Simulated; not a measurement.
# CH5GeNO: vertical energies of changing the electron count in Python

What does it cost to change the electron count of CH5GeNO? The task is vertical energies of changing the electron count, for CH5GeNO.

All numbers are computed with the Python package of the program. Level of theory: CAM-B3LYP/def2-SVPD.

## Step 1: The system

Bond lengths: N1–C2 1.410 Å, C2–O3 1.331 Å, C2–Ge4 1.871 Å, O3–Ge4 1.746 Å, N1–H5 1.104 Å, N1–H6 1.077 Å, C2–H7 1.116 Å, Ge4–H8 1.544 Å, Ge4–H9 1.620 Å. Angles (14 of 16 angles, heavy atoms first): N1–C2–O3 110.7°, N1–C2–Ge4 116.7°, O3–C2–Ge4 63.5°, C2–O3–Ge4 73.5°, C2–Ge4–O3 43.0°, N1–C2–H7 117.5°, O3–C2–H7 113.2°, Ge4–C2–H7 121.7°, C2–N1–H5 107.1°, C2–N1–H6 113.4°, C2–Ge4–H8 119.3°, C2–Ge4–H9 119.4°, O3–Ge4–H8 110.0°, O3–Ge4–H9 109.2°.

The script reads ch5geno.xyz:

```xyz
9

N     0.38800    1.31220   -0.67490
C     0.55750   -0.08160   -0.54310
O     1.08650   -0.38200    0.64080
Ge   -0.56320   -0.95260    0.67580
H    -0.43130    1.47330   -1.39670
H     0.00650    1.78270    0.21560
H     1.03820   -0.62550   -1.39130
H    -0.58740   -2.49560    0.71060
H    -1.40640   -0.07730    1.74620
```

## Step 2: The script

File ch5geno_ip.py:

```python
'''Vertical ionisation energy and electron affinity of CH5GeNO.'''

import dft as az

params = {
    'basis': 'def2-SVPD',
    'xc': 'CAM-B3LYP',
}


def single_point(molecule, charge=0, unpaired=0):
    calc = (
        molecule.calculation()
        .basis(gaussian=params['basis'])
        .functional(params['xc'])
    )
    if charge:
        calc = calc.charge(charge)
    if unpaired:
        calc = calc.spin('collinear', total=unpaired)
    return calc.run(threads=1).report['free_energy_ev']

molecule = az.Crystal.molecule_from_extxyz('ch5geno.xyz')

# total-energy differences at one geometry
parent = single_point(molecule, 0, 0)
cation = single_point(molecule, 1, 1)
print(f'E(N)   = {parent:.5f} eV')
print(f'E(N-1) = {cation:.5f} eV  (1 unpaired)')
print(f'vertical ionisation energy {cation - parent:.3f} eV')
anion = single_point(molecule, -1, 1)
print(f'E(N+1) = {anion:.5f} eV  (1 unpaired)')
print(f'vertical electron affinity {parent - anion:.3f} eV' + ('' if anion < parent else ' (unbound in this basis)'))
print(f'fundamental gap IP - EA = {cation + anion - 2 * parent:.3f} eV')
```

## Step 3: The calls as engine input

The engine receives this input (first run):

```yaml
crystal:
  periodic: [false, false, false]
  atoms:
    - { symbol: "N", position_ang: [0.388, 1.3122, -0.6749] }
    - { symbol: C, position_ang: [0.5575, -0.0816, -0.5431] }
    - { symbol: O, position_ang: [1.0865, -0.382, 0.6408] }
    - { symbol: Ge, position_ang: [-0.5632, -0.9526, 0.6758] }
    - { symbol: H, position_ang: [-0.4313, 1.4733, -1.3967] }
    - { symbol: H, position_ang: [0.0065, 1.7827, 0.2156] }
    - { symbol: H, position_ang: [1.0382, -0.6255, -1.3913] }
    - { symbol: H, position_ang: [-0.5874, -2.4956, 0.7106] }
    - { symbol: H, position_ang: [-1.4064, -0.0773, 1.7462] }
basis:
  gaussian:
    orbitals: def2-SVPD
hamiltonian:
  xc: cam_b3lyp
```

## Step 4: Running it

The run is started by

```bash
$ python ch5geno_ip.py
```

Standard output:

```text
E(N)   = -61162.61984 eV
E(N-1) = -61154.28068 eV  (1 unpaired)
vertical ionisation energy 8.339 eV
E(N+1) = -61161.65699 eV  (1 unpaired)
vertical electron affinity -0.963 eV (unbound in this basis)
fundamental gap IP - EA = 9.302 eV
```

Wall time 48 s (1 thread of Arm Neoverse V1, shared host); peak memory 0.6 GiB.

## Step 5: What changed from run to run

The engine's inputs for the other runs:

Run 2, against run 1:

```diff
@@ -17,0 +18,4 @@
+magnetization:
+  spin_polarized: true
+  initial_magnetization: 1.0
+total_charge: 1.0
```

Run 3, against run 1:

```diff
@@ -17,0 +18,4 @@
+magnetization:
+  spin_polarized: true
+  initial_magnetization: 1.0
+total_charge: -1.0
```

## Step 6: Run by run

One row for each of the 3 runs:

| run | system | unpaired or total moment | energy (eV) | <S²> | SCF cycles | CPU time (s) |
| --- | --- | --- | --- | --- | --- | --- |
| 1 | CH5GeNO | not set | -61162.6198 | 0.00 | 17 | 6 |
| 2 | CH5GeNO, charge +1 | 1 | -61154.2807 | 0.76 | 25 | 15 |
| 3 | CH5GeNO, charge -1 | 1 | -61161.6570 | 0.76 | 49 | 26 |

Totals carry meaning only in balanced differences at one level of theory.

## Step 7: What came out

```
                  quantity      value
vertical ionisation energy   8.339 eV
vertical electron affinity  -0.963 eV
             runs compared          3
```

**Reading.** The ionisation energy is a difference of two total energies at the neutral geometry. The added electron isn't bound in this basis, so the negative affinity reflects the basis as much as the molecule. At this unrelaxed geometry removing an electron costs 8.34 eV and an added one is unbound in this basis (by 0.96 eV). The geometry is a force-field or estimated start, not a minimum of this method, and the basis set is short of its limit. All parts are taken at fixed geometry, without zero-point energy. At an unrelaxed start these energies can be a whole eV from those at the minimum, and a small affinity can change sign. A negative electron affinity means that the anion is unbound here; its size hangs on the basis and tends to about zero as the basis grows, and so does its part in any gap built on it.
